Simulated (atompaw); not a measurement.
# Boron: generating and testing a PAW (atompaw) potential

Aim: build the potential from the settings below, then test how well it stands in for the atom: scattering, ghost states and the plane-wave cutoff that it needs.

Program: atompaw 4.2.0.5. Reference atom: PBE, scalar-relativistic, spherical and spin-unpolarised. All values are calculated.

## Step 1: Starting point

The settings as typed:

| Quantity | Value |
| --- | --- |
| element | boron (B, Z = 5) |
| type | PAW |
| frozen core | [He] |
| valence charge | 3 |
| reference configuration | 2s1.75 2p1.25 |
| partial waves | 2s (bound): rc 1.00 bohr; 2s channel at 0.85 Ry: rc 3.00 bohr; 2p (bound): rc 2.90 bohr; 2p channel at 4.2 Ry: rc 3.00 bohr; 3d channel at 0.4 Ry: rc 3.00 bohr; 3d channel at 2.85 Ry: rc 3.00 bohr |
| local potential | bessel scheme, radius 2.30 bohr |
| core correction | smooth core density matched at 1.95 bohr |
| augmentation charge | besselshape compensation charge, radius 2.60 bohr; PAW radius 3.00 bohr; waves and projectors: custom polynom2 7 10 vanderbiltortho |

An earlier all-electron run gives the scale for the radii.

All-electron outer shells of the reference configuration (PBE, scalar-relativistic, ld1.x):

```
shell  level (eV)  outermost node (bohr)  outermost maximum (bohr)
   1s     -180.89                      –                      0.21
   2s       -9.57                   0.46                      1.52
   2p       -3.73                      –                      1.57
```

## Step 2: Generating the potential

B.input

```
B 5
GGA-PBE scalarrelativistic loggrid 1500 logderivrange -3 5 201
2 2 0 0 0 0
2 0 1.75
2 1 1.25
0 0 0
c
v
v
2
3.00 2.60 2.30 1.95
y
0.85
n
y
4.2
n
y
0.4
y
2.85
n
custom polynom2 7 10 vanderbiltortho besselshape
bessel
1.00
3.00
2.90
3.00
3.00
3.00
PWSCFOUT
UPFDX 0.0125d0 UPFXMIN -7.d0 UPFZMESH 5.d0
END
```

The run is started by

```sh
atompaw < B.input > B.log
```

Output in the file B (summary file):

```text
 Completed calculations for B (AE)

 Exchange-correlation type: GGA, Perdew-Burke-Ernzerhof

 Radial integration grid is logarithmic 
 r0 =   1.4561695E-03 h =   7.2808477E-03   n =      1500 rmax =   8.0000000E+01

 Scalar relativistic calculation

 AEatom converged in  25 iterations
   nz     =   5.00
   delta  =       4.607005916304E-17

 All Electron Orbital energies:         
  n  l      occupancy      energy
  1  0      2.0000000E+00 -1.3295417E+01
  2  0      1.7500000E+00 -7.0353867E-01
  2  1      1.2500000E+00 -2.7397612E-01

 Total energy
   Total                    :      -49.09907845133890

 ---
 Completed calculations for B (SC)

 Exchange-correlation type: GGA, Perdew-Burke-Ernzerhof

 Radial integration grid is logarithmic 
 r0 =   1.4561695E-03 h =   7.2808477E-03   n =      1500 rmax =   8.0000000E+01

 Scalar relativistic calculation

 SCatom converged in   1 iterations
   nz     =   5.00
   delta  =       2.435411397592E-17

 Valence Electron Orbital energies:         
  n  l      occupancy      energy
   2  0      1.7500000E+00 -7.0353867E-01
   2  1      1.2500000E+00 -2.7397612E-01

 Total energy
   Total                    :      -49.09907845123463
   Valence                  :      -10.86080612864010

 PAW parameters: 
       lmax =            2
         rc =    3.0197718083114879     
        irc =         1050
   rc_shape =    2.6103615144357608     
    rc_vloc =    2.3062914638684973     
    rc_core =    1.9504618733720092     
   Vloc: truncated form - Vps(r)=A.sin(qr)/r for r<rc
   Projector type: improved polynomial pseudization + Vanderbilt ortho.
   Bessel compensation charge shape zeroed at   2.6104E+00

 Number of basis functions     6
 No.   n  nodes  l      Energy         Cp coeff         Occ
  1    2    1    0   -0.7035387E+00 -0.6929374E+01  0.1750000E+01
  2  999    2    0    0.8500000E+00  0.2233057E+01  0.0000000E+00
  3    2    0    1   -0.2739761E+00 -0.9518390E+01  0.1250000E+01
  4  999    1    1    0.4200000E+01  0.2542627E+00  0.0000000E+00
  5  999    0    2    0.4000000E+00 -0.3222553E+01  0.0000000E+00
  6  999    1    2    0.2850000E+01 -0.2837580E+00  0.0000000E+00

 Eigenvalues of overlap operator (in the basis of projectors):
    1        3.98203528E-01
    2        5.23164970E-01
    3        1.23473372E+00
    4        6.70965073E+01
    5        1.20822872E+03
    6        2.42057095E+04

 Orbital leakage outside PAW augmentation regions
   orb  is_core?  %out_of_sphere
   1 0    T           0.00
   2 0    F          11.28
   2 1    F          22.81

 Summary of PAW energies
   Total valence energy     :    -10.86082876125930
   Smooth energy            :      1.52133344884656
   One center               :    -12.38216221010586
   Smooth kinetic           :      1.46074788776585
   Vloc energy              :      0.38814145319614
   Smooth exch-corr         :     -1.14661467254066
   One-center xc            :     -6.42572370412225
```

Wall time 0.67 s (1 thread of Intel Xeon 6975P-C, shared host).

All-electron and pseudo partial waves u(r) = r·R(r), from the program's wave files:

```csv
r (bohr),2s AE,2s PS,2p AE,2p PS
0.115,-0.2854,0.0466,0.0349,0.0017
0.231,-0.2830,0.1002,0.1092,0.0067
0.346,-0.1610,0.1597,0.1943,0.0151
0.462,0.0020,0.2254,0.2786,0.0270
0.577,0.1650,0.3001,0.3546,0.0422
0.692,0.3119,0.3834,0.4207,0.0609
0.808,0.4370,0.4635,0.4767,0.0832
0.923,0.5376,0.5397,0.5232,0.1088
1.038,0.6152,0.6152,0.5605,0.1377
1.154,0.6719,0.6719,0.5892,0.1701
1.269,0.7090,0.7090,0.6093,0.2052
1.385,0.7300,0.7300,0.6221,0.2430
1.500,0.7373,0.7373,0.6283,0.2823
1.615,0.7336,0.7336,0.6290,0.3226
1.731,0.7211,0.7211,0.6250,0.3630
1.846,0.7020,0.7020,0.6172,0.4016
1.962,0.6776,0.6776,0.6062,0.4374
2.077,0.6499,0.6499,0.5928,0.4680
2.192,0.6196,0.6196,0.5774,0.4919
2.308,0.5877,0.5877,0.5604,0.5078
2.423,0.5552,0.5552,0.5425,0.5144
2.538,0.5227,0.5227,0.5238,0.5119
2.654,0.4902,0.4902,0.5044,0.5011
2.769,0.4587,0.4587,0.4850,0.4846
2.885,0.4279,0.4279,0.4654,0.4654
3.000,0.3986,0.3986,0.4461,0.4461
```

## Step 3: Logarithmic derivatives

Taken from the files of the generation run. The phase is arctan(r·u′/u) with u = r·R, unwrapped, with energies in Ry. A pole is an energy at which the radial function vanishes at the test radius. The pseudo phase is shifted by a multiple of π to meet the all-electron one at the reference energy. Levels narrower than the energy grid can be missing from the poles. The last column is the largest difference on the grid between −1 and +1 Ry.

```tsv
channel	radius (bohr)	reference (Ry)	poles AE	poles PS	window around the reference with phases within 0.05 rad (Ry)	largest difference near zero (rad)
s	3.02	-0.70	-0.40, 3.72	-0.43	-0.8 to 1.0	0.050
p	3.02	-0.27	0.08, 3.52	0.32, 3.73	-0.3 to -0.1	0.283
d	3.02	0.40	2.26	2.26	below 3.9	0.003
```

Phases (rad) along the scan:

```csv
E (Ry),p AE,p PS,s AE,s PS
-3.00,1.371,1.407,1.359,1.335
-2.52,1.351,1.394,1.333,1.304
-2.04,1.322,1.374,1.292,1.256
-1.56,1.276,1.341,1.210,1.164
-1.08,1.183,1.272,0.891,0.816
-0.60,0.823,0.966,-1.355,-1.362
-0.12,-1.337,-1.298,-1.705,-1.739
0.36,-1.722,-1.582,-1.859,-1.902
0.84,-1.939,-1.656,-2.096,-2.093
1.32,-2.472,-1.701,-2.875,-2.498
1.80,-3.946,-1.746,-4.099,-3.309
2.28,-4.442,-1.815,-4.455,-3.994
2.76,-4.596,-2.052,-4.588,-4.292
3.24,-4.678,-4.361,-4.661,-4.436
3.72,-4.736,-4.709,-4.712,-4.519
4.20,-4.789,-4.789,-4.756,-4.575
4.68,-4.851,-4.834,-4.800,-4.617
```

## Step 4: Plane-wave convergence, by spherical Bessel functions

A separate test, outside the generator: the pseudo-atom's Hamiltonian at the reference potential is diagonalised in spherical Bessel functions j_l(qr) that vanish at 20 bohr, with q² up to the cutoff.

All-electron valence levels (Ry): 2s -0.7035, 2p -0.2740. The lowest levels of each channel (Ry) by cutoff; the last column sums, over occupied levels, occupation times the distance from the level at 400 Ry. A positive value at high cutoff is not a bound level.

```csv
cutoff (Ry),s #1,p #1,d #1,f #1,Σ f·Δε (mRy)
8,-0.5347,-0.2681,0.0654,0.1125,302.6
18,-0.6984,-0.2733,0.0654,0.1125,9.7
21,-0.7009,-0.2736,0.0654,0.1125,5.0
40,-0.7025,-0.2739,0.0654,0.1125,1.8
70,-0.7027,-0.2740,0.0654,0.1125,1.4
110,-0.7028,-0.2740,0.0654,0.1125,1.1
160,-0.7029,-0.2740,0.0654,0.1125,1.0
200,-0.7029,-0.2740,0.0654,0.1125,0.9
400,-0.7034,-0.2740,0.0654,0.1125,0.0
```

The sum stays within 10 mRy from 18 Ry and within 1 mRy from 160 Ry. The sum leaves out empty levels, which can need more. Ghost test: no level below the all-electron spectrum of its channel (s, p, d, f tested).

## Step 5: Summary of results

```
                                                quantity             value
               cutoffs for 10 and 1 mRy, occupied levels  18 Ry and 160 Ry
                                            bound ghosts        none found
largest phase difference near zero energy, channels read         0.283 rad
         lowest eigenvalue of the overlap (Bessel basis)         0.448 (s)
        share of valence orbitals outside the PAW sphere  2s 11 %, 2p 23 %
                                                UPF file           written
```

In words: The potential is soft on the atom: the looser tolerance needs 18 Ry. The tighter tolerance needs 160 Ry, and converged work needs a cutoff nearer that. The slowest occupied level is 2s: taken alone it needs 40 Ry to come within 1 mRy, against 18 Ry for 2p. No bound ghost shows below the valence levels. Near zero energy the largest phase difference among the channels read is 0.28 rad, in the p channel (at the energies tabulated).
